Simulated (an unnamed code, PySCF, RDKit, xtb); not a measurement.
# Si2NH3BrF: from the formula to a structure

Given the formula Si2NH3BrF and nothing else, which arrangement of the atoms is the most stable in the gas at 298.15 K, and what are its properties?

The funnel: GFN2-xTB relaxations, single points with a density functional, relaxations at PBE0-D3(BJ)/pcseg-1, harmonic vibrations, and a last energy at a higher level. All values are calculated.

7 further runs of the same task are left out: 7 set aside as unsound or not needed.

## (1) Drawing up candidates

A program enumerates the bonding patterns with one Lewis structure each (two rings at most, one unusual centre or charged pair), with their diastereomers. O–O, O–halogen and N–halogen bonds and N–N–N chains are not drawn. That gives 47 candidates.

c007 F/[SiH]=N/[SiH2]Br; c021 [NH3+][Si-](Br)#[Si]F; c070 F[SiH-]/[NH+]=[SiH]/Br; c090 N=[Si](F)[SiH2]Br; c097 F/[Si](Br)=N/[SiH3]; c123 [NH3+][Si-](F)#[Si]Br; c125 F[Si-]1[NH2+][Si@@H]1Br; c166 N/[SiH]=[Si](/F)Br; c182 F[Si@]1(Br)N[SiH2]1; c186 F[SiH2]/N=[SiH]\Br; c190 N/[Si](F)=[SiH]\Br; c195 N[Si@](F)([SiH])Br (triplet); c196 F[SiH-]/[NH+]=[SiH]\Br; c240 N=[Si](Br)[SiH2]F; c244 F/[Si](Br)=N\[SiH3]; c282 N[Si@H](F)[Si]Br; c284 F[Si@H](Br)N[SiH] (triplet); c287 N=[Si@-](F)([SiH2+])Br; c305 F/[Si](Br)=[NH+]\[SiH2-]; c307 N[Si@H](Br)[Si]F; c314 F[Si@H]1N[Si@@H]1Br; c317 F/[SiH]=N\[SiH2]Br; c344 N[Si@H](F)[Si]Br (triplet); c381 F[Si@]1(Br)[NH2+][SiH-]1; c397 N/[Si](F)=[SiH]/Br; c412 N/[Si](Br)=[SiH]\F; c438 F[SiH2]N[Si]Br; c442 [NH3+]/[Si-]=[Si](/F)Br; c449 N/[SiH]=[Si](\F)Br; c457 F[SiH2]N[Si]Br (triplet); c471 F[Si@@H]1N[Si@@H]1Br; c472 F[Si@H](Br)N=[SiH2]; c520 N/[Si](Br)=[SiH]/F; c555 N=[Si@H-](F)[SiH+]Br; c565 N[Si@H](Br)[Si]F (triplet); c580 F/[Si](Br)=[NH+]/[SiH2-]; c607 F[SiH2]/N=[SiH]/Br; c672 F[Si@@H]1[NH2+][Si-]1Br; c710 F[Si]N[SiH2]Br; c767 N[Si@](F)([SiH])Br; and 7 more.

Candidates are built by distance geometry, with a force field where one applies, in up to four conformers (letters a to d). 8 starts with atoms placed at random are added, to find patterns that the rules miss.

## (2) Cheap relaxation of all starts

All 106 starts are relaxed the same way. One of them, c097a (enumerated, embedded by distance geometry and MMFF94), in full:

start.xyz reads:

```xyz
8
c097a
Br     0.610244    -2.502558    -0.661570
F     -1.916557    -1.506950    -2.128217
N     -1.688570    -0.393842     0.311027
Si    -0.834583    -0.855583    -1.129362
Si    -0.772662     0.935518     1.038049
H      0.556932     0.527760     1.433348
H     -0.697516     2.034981     0.064930
H     -1.510266     1.384827     2.258270
```

On the command line:

```
$ xtb start.xyz --gfn 2 --opt
```

The program printed, shortened:

```text
* xtb version 6.7.1
[...]
          :  # basis functions                  41          :
[...]
          :  # electrons                        30          :
[...]
          :  Hamiltonian                  GFN2-xTB          :
[...]
          :  net charge                          0          :
          :  unpaired electrons                  0          :
[...]
   *** convergence criteria satisfied after 18 iterations ***
[...]
   *** GEOMETRY OPTIMIZATION CONVERGED AFTER 18 ITERATIONS ***
[...]
   *** convergence criteria satisfied after 3 iterations ***
[...]
         ::                     SUMMARY                     ::
         :::::::::::::::::::::::::::::::::::::::::::::::::::::
         :: total energy             -16.844624621538 Eh    ::
         :: gradient norm              0.000535944544 Eh/a0 ::
         :: HOMO-LUMO gap              3.978465620306 eV    ::
         ::.................................................::
         :: SCC energy               -16.950834120879 Eh    ::
         :: -> isotropic ES            0.046765561263 Eh    ::
         :: -> anisotropic ES          0.011224835908 Eh    ::
         :: -> anisotropic XC         -0.018529977462 Eh    ::
         :: -> dispersion             -0.006642757092 Eh    ::
         :: repulsion energy           0.106209499342 Eh    ::
         :: add. restraining           0.000000000000 Eh    ::
         :: total charge              -0.000000000000 e     ::
         :::::::::::::::::::::::::::::::::::::::::::::::::::::
[...]
        15        2.0000           -0.4003328             -10.8936 (HOMO)
        16                         -0.2541269              -6.9151 (LUMO)
[...]
          | TOTAL ENERGY              -16.844624621538 Eh   |
          | GRADIENT NORM               0.000535944544 Eh/α |
          | HOMO-LUMO GAP               3.978465620306 eV   |
           -------------------------------------------------
[...]
```

## (3) The minima found

106 of the 106 relaxations converged; 39 ended on a minimum already found. 67 distinct structures remain, the lowest 22 here:

```csv
label,start,SMILES after,spin,energy (kcal/mol),note
c472b,drawn,F[Si@H](Br)N=[SiH2],singlet,0.0,
c317a,drawn,F/[SiH]=N\[SiH2]Br,singlet,0.2,
c472a,drawn,F[Si@H](Br)N=[SiH2],singlet,0.5,
c007a,drawn,F/[SiH]=N/[SiH2]Br,singlet,2.7,
c607a,drawn,F[SiH2]/N=[SiH]/Br,singlet,3.3,
c607b,drawn,F[SiH2]/N=[SiH]/Br,singlet,5.6,
c196c,drawn,F[SiH2]N[Si]Br,singlet,11.3,bonds changed
c438a,drawn,F[SiH2]N[Si]Br,singlet,11.9,
c438c,drawn,F[SiH2]N[Si]Br,singlet,13.2,
c710a,drawn,F[Si]N[SiH2]Br,singlet,14.9,
c305b,drawn,F[Si]N[SiH2]Br,singlet,15.3,bonds changed
c097a,drawn,F/[Si](Br)=N/[SiH3],singlet,18.9,
c244a,drawn,F/[Si](Br)=N\[SiH3],singlet,19.1,
c798c,drawn,F[Si@H](Br)N[SiH],singlet,25.7,
c798a,drawn,F[Si@H](Br)N[SiH],singlet,26.9,
c871a,drawn,N=[SiH][Si@H](F)Br,singlet,29.2,bonds changed
c240b,drawn,N=[Si](Br)[SiH2]F,singlet,29.2,
c240c,drawn,N=[Si](Br)[SiH2]F,singlet,30.3,
c090c,drawn,N=[Si](F)[SiH2]Br,singlet,31.2,
c240a,drawn,N=[Si](Br)[SiH2]F,singlet,31.9,
c959b,drawn,N=[SiH][Si@H](F)Br,singlet,32.3,
c090a,drawn,N=[Si](F)[SiH2]Br,singlet,32.5,
```

GFN2-xTB has no spin polarisation, so it can't rank spin states and is rough for open shells.

## (4) Single points on the low minima

A choice of the minima (the low ones first, few conformers of a pattern, up to a cap) and the lowest that fell apart get a single point at r2SCAN-D4/def2-SVP on the tight-binding geometry, and one at HF/STO-3G for comparison. The lowest singlets are also tried as triplets at the same geometry (label ending in t). Within 30 kcal/mol but not screened, among others: c438c. The first, c472b:

input.yaml reads:

```yaml
crystal:
  periodic: [false, false, false]
  atoms:
    - symbol: Br
      position_ang: [-0.183453, -0.858191, -0.011416]
    - symbol: F
      position_ang: [-0.370762, 2.155275, 0.135498]
    - symbol: "N"
      position_ang: [-1.065990, 1.182815, -2.331701]
    - symbol: Si
      position_ang: [-1.179878, 1.010518, -0.651008]
    - symbol: Si
      position_ang: [-0.116068, 1.324256, -3.632578]
    - symbol: H
      position_ang: [-2.527854, 1.021733, -0.143730]
    - symbol: H
      position_ang: [1.312763, 1.607877, -3.736556]
    - symbol: H
      position_ang: [-0.784841, 1.150652, -4.909767]
basis:
  gaussian:
    orbitals: def2-SVP
hamiltonian:
  xc: {name: r2SCAN}
  dispersion: d4
scf:
  lower_state_search: off
```

On the command line:

```
$ dft run input.yaml --threads 2 --pin off --max-ram 4350MiB --events-out events.jsonl --progress --plain --runs-dir runs
```

The program printed, shortened:

```text
Warning: RAYON_NUM_THREADS=2 ignored (pool sized by the plan → 2); use --threads N
Functional definition: r2SCAN
  name "r2SCAN"
[...]
1231 factors; their error is unknown
[...]
mean field -90039.66064775 eV, -3308.8964977306 hartree, gradient 3.1e-6 eV, S^2 0.000000; 0 other end points of the search recorded, 0 dependent functions left out
reference -90039.66065753 eV, -3308.8964980901 hartree; 41, 41 occupied and 70, 70 virtual orbitals, 1231 factors
Total energy: -90039.71915359 eV, -3308.8986477808 hartree
Checks for a lower state left out: stability, starts, cluster_reference, orbital_swaps, neighbouring_geometries, increment
```

Run time: 4.2 s. Hardware: 2 threads of Arm Neoverse N1, shared host; peak memory 0.15 GiB.

Relative energies in kcal/mol, each column from its lowest structure that stays in one piece:

| label | SMILES | spin | GFN2-xTB | HF/STO-3G | r2SCAN-D4/def2-SVP |
| --- | --- | --- | --- | --- | --- |
| c196c | F[SiH2]N[Si]Br | singlet | 11.3 | 1.2 | 0.0 |
| c438a | F[SiH2]N[Si]Br | singlet | 11.9 | 1.9 | 2.2 |
| c710a | F[Si]N[SiH2]Br | singlet | 14.9 | 1.5 | 4.6 |
| c305b | F[Si]N[SiH2]Br | singlet | 15.3 | 0.0 | 4.8 |
| c798a | F[Si@H](Br)N[SiH] | singlet | 26.9 | 16.5 | 11.9 |
| c798c | F[Si@H](Br)N[SiH] | singlet | 25.7 | 16.3 | 13.6 |
| c472a | F[Si@H](Br)N=[SiH2] | singlet | 0.5 | 53.6 | 15.6 |
| c472b | F[Si@H](Br)N=[SiH2] | singlet | 0.0 | 54.1 | 15.9 |
| c607a | F[SiH2]/N=[SiH]/Br | singlet | 3.3 | 56.1 | 18.6 |
| c607b | F[SiH2]/N=[SiH]/Br | singlet | 5.6 | 57.6 | 18.9 |
| c317a | F/[SiH]=N\[SiH2]Br | singlet | 0.2 | 55.9 | 18.9 |
| c007a | F/[SiH]=N/[SiH2]Br | singlet | 2.7 | 59.2 | 20.6 |
| c097a | F/[Si](Br)=N/[SiH3] | singlet | 18.9 | 55.5 | 23.4 |
| c575 | [F][SiH]([Br])[N][Si].[H][H] ‡ | singlet | 38.6 | 53.4 | 24.1 |
| c244a | F/[Si](Br)=N\[SiH3] | singlet | 19.1 | 58.9 | 24.4 |
| c240b | N=[Si](Br)[SiH2]F | singlet | 29.2 | 71.4 | 43.2 |
| c871a | N=[SiH][Si@H](F)Br | singlet | 29.2 | 74.5 | 44.5 |
| c196ct | F[SiH2]N[Si]Br | triplet | – | – | 58.4 |
| c710at | F[Si]N[SiH2]Br | triplet | – | – | 71.9 |

‡ marks the bonded skeleton alone, with all bonds drawn single: no Lewis structure was assigned that passes a check against the bond lengths.

Measured from c196c, GFN2-xTB misplaces c317a by 30 kcal/mol against r2SCAN-D4/def2-SVP, so minima dropped on its energies alone could hide the lowest isomer.

## (5) Relaxing the best candidates

6 candidates are relaxed at PBE0-D3(BJ)/pcseg-1 (chosen among the lowest in one piece). The first, c196c:

input.yaml reads:

```yaml
crystal:
  periodic: [false, false, false]
  atoms:
    - {symbol: Br, position_ang: [-0.573040, -0.531612, -4.131360]}
    - {symbol: F, position_ang: [-0.563118, 2.916072, -0.583326]}
    - {symbol: "N", position_ang: [-0.739743, 0.409137, -1.244126]}
    - {symbol: Si, position_ang: [-0.540547, 2.005196, -1.910728]}
    - {symbol: Si, position_ang: [-0.811373, -1.157059, -1.957423]}
    - {symbol: H, position_ang: [-1.696437, 2.394269, -2.696164]}
    - {symbol: H, position_ang: [-0.828911, 0.411450, -0.238858]}
    - {symbol: H, position_ang: [0.777641, 2.171839, -2.493019]}
basis:
  gaussian: {orbitals: pcseg-1.json}
scf: {lower_state_search: "off"}
hamiltonian: {xc: pbe0, dispersion: d3bj}
relax: {f_tol: 0.003}
```

The basis set pcseg-1 is read from a file made from the Basis Set Exchange's data (not shown).

On the command line:

```
$ dft run input.yaml --threads 2 --pin off --max-ram 4350MiB --events-out events.jsonl --progress --plain --runs-dir runs
```

The program printed, shortened:

```text
Warning: RAYON_NUM_THREADS=2 ignored (pool sized by the plan → 2); use --threads N
[...]
Functional definition: PBE0
  name "PBE0"
[...]
1082 factors; integrals over basis functions are off by at most 3.1e-4 eV
[...]
mean field -90031.91113391 eV, -3308.6117083499 hartree, gradient 3.3e-6 eV, S^2 0.000000; 0 other end points of the search recorded, 0 dependent functions left out
[...]
Atom 4 at    -0.818460    -1.175381    -1.949415 Å, force    -0.000069    -0.000584     0.000190 eV/Å
Atom 5 at    -1.682943     2.369491    -2.757520 Å, force     0.000003     0.000065    -0.000021 eV/Å
Atom 6 at    -0.829310     0.377873    -0.190061 Å, force     0.000008    -0.000088    -0.000110 eV/Å
Atom 7 at     0.775464     2.151056    -2.549712 Å, force     0.000051     0.000060     0.000005 eV/Å
Dipole moment:    -0.030197    -0.120636     0.230141 e Å
Checks for a lower state left out: stability, starts, cluster_reference, orbital_swaps, neighbouring_geometries, increment
```

It took 38 s on 2 threads of Arm Neoverse N1, shared host; peak memory 0.22 GiB.

Energy change by step (eV): 0.0000, -0.0625, -0.0680, -0.0690, -0.0690, -0.0694, -0.0694, -0.0694.

After the run. Bond lengths: F2–Si4 1.634 Å, N3–Si4 1.759 Å, Br1–Si5 2.311 Å, N3–Si5 1.724 Å, Si4–H6 1.481 Å, N3–H7 1.021 Å, Si4–H8 1.481 Å. Angles: F2–Si4–N3 103.2°, Si4–N3–Si5 131.3°, Br1–Si5–N3 96.2°, F2–Si4–H6 107.5°, F2–Si4–H8 107.5°, N3–Si4–H6 112.1°, N3–Si4–H8 112.1°, Si4–N3–H7 113.6°, Si5–N3–H7 115.1°, H6–Si4–H8 113.5°.

## (6) After refinement

| label | spin | r2SCAN-D4/def2-SVP (kcal/mol) | PBE0-D3(BJ)/pcseg-1, relaxed (kcal/mol) | time |
| --- | --- | --- | --- | --- |
| c196c | singlet | 0.0 | 0.0 | 38 s |
| c438a | singlet | 2.2 | 0.1 | 1.9 min |
| c305b | singlet | 4.8 | 1.8 | 56 s |
| c710a | singlet | 4.6 | 3.9 | 57 s |
| c798a | singlet | 11.9 | 11.2 | 91 s |
| c798c | singlet | 13.6 | 12.7 | 2.5 min |

c196c: Bond lengths: F2–Si4 1.634 Å, N3–Si4 1.759 Å, Br1–Si5 2.311 Å, N3–Si5 1.724 Å, Si4–H6 1.481 Å, N3–H7 1.021 Å, Si4–H8 1.481 Å. Angles: F2–Si4–N3 103.2°, Si4–N3–Si5 131.3°, Br1–Si5–N3 96.2°, F2–Si4–H6 107.5°, F2–Si4–H8 107.5°, N3–Si4–H6 112.1°, N3–Si4–H8 112.1°, Si4–N3–H7 113.6°, Si5–N3–H7 115.1°, H6–Si4–H8 113.5°.

c438a: Bond lengths: F2–Si4 1.629 Å, N3–Si4 1.740 Å, Br1–Si5 2.290 Å, N3–Si5 1.739 Å, Si4–H6 1.482 Å, Si4–H7 1.482 Å, N3–H8 1.021 Å. Angles: F2–Si4–N3 110.7°, Si4–N3–Si5 124.8°, Br1–Si5–N3 98.1°, F2–Si4–H6 106.5°, F2–Si4–H7 108.1°, N3–Si4–H6 110.1°, N3–Si4–H7 107.2°, Si4–N3–H8 116.8°, Si5–N3–H8 118.4°, H6–Si4–H7 114.3°.

c305b: Bond lengths: F2–Si4 1.652 Å, N3–Si4 1.739 Å, Br1–Si5 2.237 Å, N3–Si5 1.739 Å, N3–H6 1.022 Å, Si5–H7 1.483 Å, Si5–H8 1.483 Å. Angles: F2–Si4–N3 97.3°, Si4–N3–Si5 126.3°, Br1–Si5–N3 111.6°, Si4–N3–H6 116.6°, Si5–N3–H6 117.0°, Br1–Si5–H7 108.1°, Br1–Si5–H8 106.4°, N3–Si5–H7 106.9°, N3–Si5–H8 110.9°, H7–Si5–H8 113.0°.

c710a: Bond lengths: F2–Si4 1.658 Å, N3–Si4 1.744 Å, Br1–Si5 2.230 Å, N3–Si5 1.741 Å, N3–H6 1.023 Å, Si5–H7 1.486 Å, Si5–H8 1.486 Å. Angles: F2–Si4–N3 95.9°, Si4–N3–Si5 130.8°, Br1–Si5–N3 107.1°, Si4–N3–H6 114.0°, Si5–N3–H6 115.2°, Br1–Si5–H7 107.9°, Br1–Si5–H8 107.9°, N3–Si5–H7 111.6°, N3–Si5–H8 111.6°, H7–Si5–H8 110.5°.

## (7) Harmonic analysis of the finalists

The lowest few in one piece go on as finalists (c798a, c798c drop out). Harmonic vibrations at PBE0-D3(BJ)/pcseg-1 test each finalist and give the zero-point energy and the thermal terms. The first, c196c:

input.yaml reads:

```yaml
crystal:
  periodic: [false, false, false]
  atoms:
    - {symbol: Br, position_ang: [-0.568241, -0.426359, -4.120988]}
    - {symbol: F, position_ang: [-0.566617, 2.958910, -0.583958]}
    - {symbol: "N", position_ang: [-0.743140, 0.378717, -1.207839]}
    - {symbol: Si, position_ang: [-0.542280, 1.984985, -1.895511]}
    - {symbol: Si, position_ang: [-0.818460, -1.175381, -1.949415]}
    - {symbol: H, position_ang: [-1.682943, 2.369491, -2.757520]}
    - {symbol: H, position_ang: [-0.829310, 0.377873, -0.190061]}
    - {symbol: H, position_ang: [0.775464, 2.151056, -2.549712]}
basis:
  gaussian:
    orbitals: pcseg-1.json
hamiltonian:
  xc: {name: PBE0}
  dispersion: d3bj
scf:
  lower_state_search: "off"
phonons: {}
```

The basis set pcseg-1 is read from a file made from the Basis Set Exchange's data (not shown).

On the command line:

```
$ dft run input.yaml --threads 2 --pin off --max-ram 4350MiB --events-out events.jsonl --progress --plain --runs-dir runs
```

The program printed, shortened:

```text
Warning: RAYON_NUM_THREADS=2 ignored (pool sized by the plan → 2); use --threads N
[... 2 set-up lines as earlier in the session ...]
[...]
1084 factors; integrals over basis functions are off by at most 3.3e-4 eV
[...]
mean field -90031.97951810 eV, -3308.6142214225 hartree, gradient 3.1e-6 eV, S^2 0.000000; 0 other end points of the search recorded, 0 dependent functions left out
[...]
Atom 6 at    -0.829310     0.377873    -0.190061 Å, force     0.000006    -0.000091    -0.000096 eV/Å
Atom 7 at     0.775464     2.151056    -2.549712 Å, force     0.000056     0.000066     0.000002 eV/Å
Dipole moment:    -0.030197    -0.120636     0.230142 e Å
Vibrations: 88.33 92.69 152.91 205.31 303.14 403.88 559.45 687.18 699.26 726.60 840.67 895.22 917.94 969.87 1184.31 2312.36 2321.74 3543.20 cm⁻¹, zero-point energy 1.047916 eV
Checks for a lower state left out: stability, starts, cluster_reference, orbital_swaps, neighbouring_geometries, increment
```

Run time: 3.1 min. Hardware: 2 threads of Arm Neoverse N1, shared host; peak memory 0.23 GiB.

## (8) Thermal terms of the finalists

At 298.15 K and 1 atm, ideal gas, rigid rotor and harmonic oscillator:

```csv
label,SMILES,spin,point group,lowest mode (cm⁻¹),zero-point (kcal/mol),G − E (kcal/mol)
c196c,F[SiH2]N[Si]Br,singlet,Cs,88,24.2,3.3
c438a,F[SiH2]N[Si]Br,singlet,C1,63,24.1,2.4
c305b,F[Si]N[SiH2]Br,singlet,C1,55,23.8,2.1
c710a,F[Si]N[SiH2]Br,singlet,Cs,26,23.6,1.9
```

Chiral structures get −RT ln 2 for their mirror image.

## (9) The final energy

Single points at CCSD(T)/def2-SVP + MP2/def2-TZVPP - MP2/def2-SVP on the refined geometries decide the order.

c196c, CCSD(T)/def2-SVP:

input.yaml reads:

```yaml
crystal:
  periodic: [false, false, false]
  atoms:
    - symbol: Br
      position_ang: [-0.568241, -0.426359, -4.120988]
    - symbol: F
      position_ang: [-0.566617, 2.958910, -0.583958]
    - symbol: N
      position_ang: [-0.743140, 0.378717, -1.207839]
    - symbol: Si
      position_ang: [-0.542280, 1.984985, -1.895511]
    - symbol: Si
      position_ang: [-0.818460, -1.175381, -1.949415]
    - symbol: H
      position_ang: [-1.682943, 2.369491, -2.757520]
    - symbol: H
      position_ang: [-0.829310, 0.377873, -0.190061]
    - symbol: H
      position_ang: [0.775464, 2.151056, -2.549712]
basis:
  gaussian: {orbitals: def2-SVP}
correlation: {method: ccsd_t, frozen_orbitals: {F: 1, Br: 9, Si: 5, "N": 1, H: 0}}
```

On the command line:

```
$ dft run input.yaml --threads 2 --pin off --max-ram 4350MiB --events-out events.jsonl --progress --plain --runs-dir runs
```

The program printed, shortened:

```text
Warning: RAYON_NUM_THREADS=2 ignored (pool sized by the plan → 2); use --threads N
Functional definition: HF
  name "HF"
[...]
1063 factors; integrals over basis functions are off by at most 1.1e-3 eV
[...]
mean field -89945.46946481 eV, -3305.4350356027 hartree, gradient 9.5e-7 eV, S^2 0.000000; 0 other end points of the search recorded, 0 dependent functions left out
21 core orbitals not correlated: weight in the atoms' cores, before any rotation towards them, 1.000 or more for the frozen orbitals, at most 0.000 for the correlated occupied ones
reference -89945.46946481 eV, -3305.4350356027 hartree; 20, 20 occupied and 70, 70 virtual orbitals, 1063 factors
second order -20.56080372 eV of doubles, -0.00000000 eV of singles
cycle   1  -20.87023457 eV  change   -3.1e-1 eV  update   1.1e-1
[...]
cycle  10  -21.50550654 eV  change   -1.3e-5 eV  update   1.9e-5
perturbative correction -0.53051665 eV, -0.0194961274 hartree
Total energy: -89967.50548801 eV, -3306.2448445187 hartree
```

Run time: 23 s. Hardware: 2 threads of Arm Neoverse N1, shared host; peak memory 0.48 GiB.

## (10) c196c at MP2/def2-TZVPP

input.yaml reads:

```yaml
crystal:
  periodic: [false, false, false]
  atoms:
    - {symbol: Br, position_ang: [-0.568241, -0.426359, -4.120988]}
    - {symbol: F, position_ang: [-0.566617, 2.958910, -0.583958]}
    - {symbol: N, position_ang: [-0.743140, 0.378717, -1.207839]}
    - {symbol: Si, position_ang: [-0.542280, 1.984985, -1.895511]}
    - {symbol: Si, position_ang: [-0.818460, -1.175381, -1.949415]}
    - {symbol: H, position_ang: [-1.682943, 2.369491, -2.757520]}
    - {symbol: H, position_ang: [-0.829310, 0.377873, -0.190061]}
    - {symbol: H, position_ang: [0.775464, 2.151056, -2.549712]}
basis:
  gaussian:
    orbitals: def2-TZVPP
correlation:
  method: mp2
  frozen_orbitals: {F: 1, Br: 9, Si: 5, "N": 1, H: 0}
```

On the command line:

```
$ dft run input.yaml --threads 2 --pin off --max-ram 4350MiB --events-out events.jsonl --progress --plain --runs-dir runs
```

The program printed, shortened:

```text
Warning: RAYON_NUM_THREADS=2 ignored (pool sized by the plan → 2); use --threads N
[... 2 set-up lines as earlier in the session ...]
[...]
1451 factors; integrals over basis functions are off by at most 1.2e-3 eV
[...]
mean field -89965.19689631 eV, -3306.1600053387 hartree, gradient 1.6e-6 eV, S^2 0.000000; 0 other end points of the search recorded, 0 dependent functions left out
21 core orbitals not correlated: weight in the atoms' cores, before any rotation towards them, 1.000 or more for the frozen orbitals, at most 0.000 for the correlated occupied ones
reference -89965.19689631 eV, -3306.1600053387 hartree; 20, 20 occupied and 195, 195 virtual orbitals, 1451 factors
second order -25.91650365 eV of doubles, -0.00000000 eV of singles
Total energy: -89991.11339996 eV, -3307.1124192811 hartree
```

Wall time 13 s (2 threads of Arm Neoverse N1, shared host); peak memory 0.61 GiB.

## (11) c438a at CCSD(T)/def2-SVP

input.yaml reads:

```yaml
crystal:
  periodic: [false, false, false]
  atoms:
    - {symbol: Br, position_ang: [-0.954321, -2.705998, -1.031224]}
    - {symbol: F, position_ang: [2.180861, 1.875829, -1.747630]}
    - {symbol: N, position_ang: [1.380923, -0.738823, -1.293528]}
    - {symbol: Si, position_ang: [2.679016, 0.417974, -1.219727]}
    - {symbol: Si, position_ang: [0.463163, -1.289159, 0.077690]}
    - {symbol: H, position_ang: [3.782941, 0.001384, -2.116611]}
    - {symbol: H, position_ang: [3.066852, 0.551525, 0.204030]}
    - {symbol: H, position_ang: [1.133781, -1.094723, -2.218248]}
basis:
  gaussian: {orbitals: def2-SVP}
correlation: {method: ccsd_t, frozen_orbitals: {F: 1, Br: 9, Si: 5, "N": 1, H: 0}}
```

On the command line:

```
$ dft run input.yaml --threads 2 --pin off --max-ram 4350MiB --events-out events.jsonl --progress --plain --runs-dir runs
```

The program printed, shortened:

```text
Warning: RAYON_NUM_THREADS=2 ignored (pool sized by the plan → 2); use --threads N
[... 2 set-up lines as earlier in the session ...]
[...]
1063 factors; integrals over basis functions are off by at most 1.1e-3 eV
[...]
mean field -89945.51249313 eV, -3305.4366168646 hartree, gradient 8.8e-7 eV, S^2 0.000000; 0 other end points of the search recorded, 0 dependent functions left out
21 core orbitals not correlated: weight in the atoms' cores, before any rotation towards them, 1.000 or more for the frozen orbitals, at most 0.000 for the correlated occupied ones
reference -89945.51249313 eV, -3305.4366168646 hartree; 20, 20 occupied and 70, 70 virtual orbitals, 1063 factors
second order -20.55028056 eV of doubles, -0.00000000 eV of singles
cycle   1  -20.85579417 eV  change   -3.1e-1 eV  update   1.1e-1
[...]
cycle  10  -21.49259562 eV  change   -1.7e-5 eV  update   1.7e-5
perturbative correction -0.52994775 eV, -0.0194752207 hartree
Total energy: -89967.53503651 eV, -3306.2459304061 hartree
```

Run time: 23 s. Hardware: 2 threads of Arm Neoverse N1, shared host; peak memory 0.48 GiB.

(Continued in part 2 of 2.)
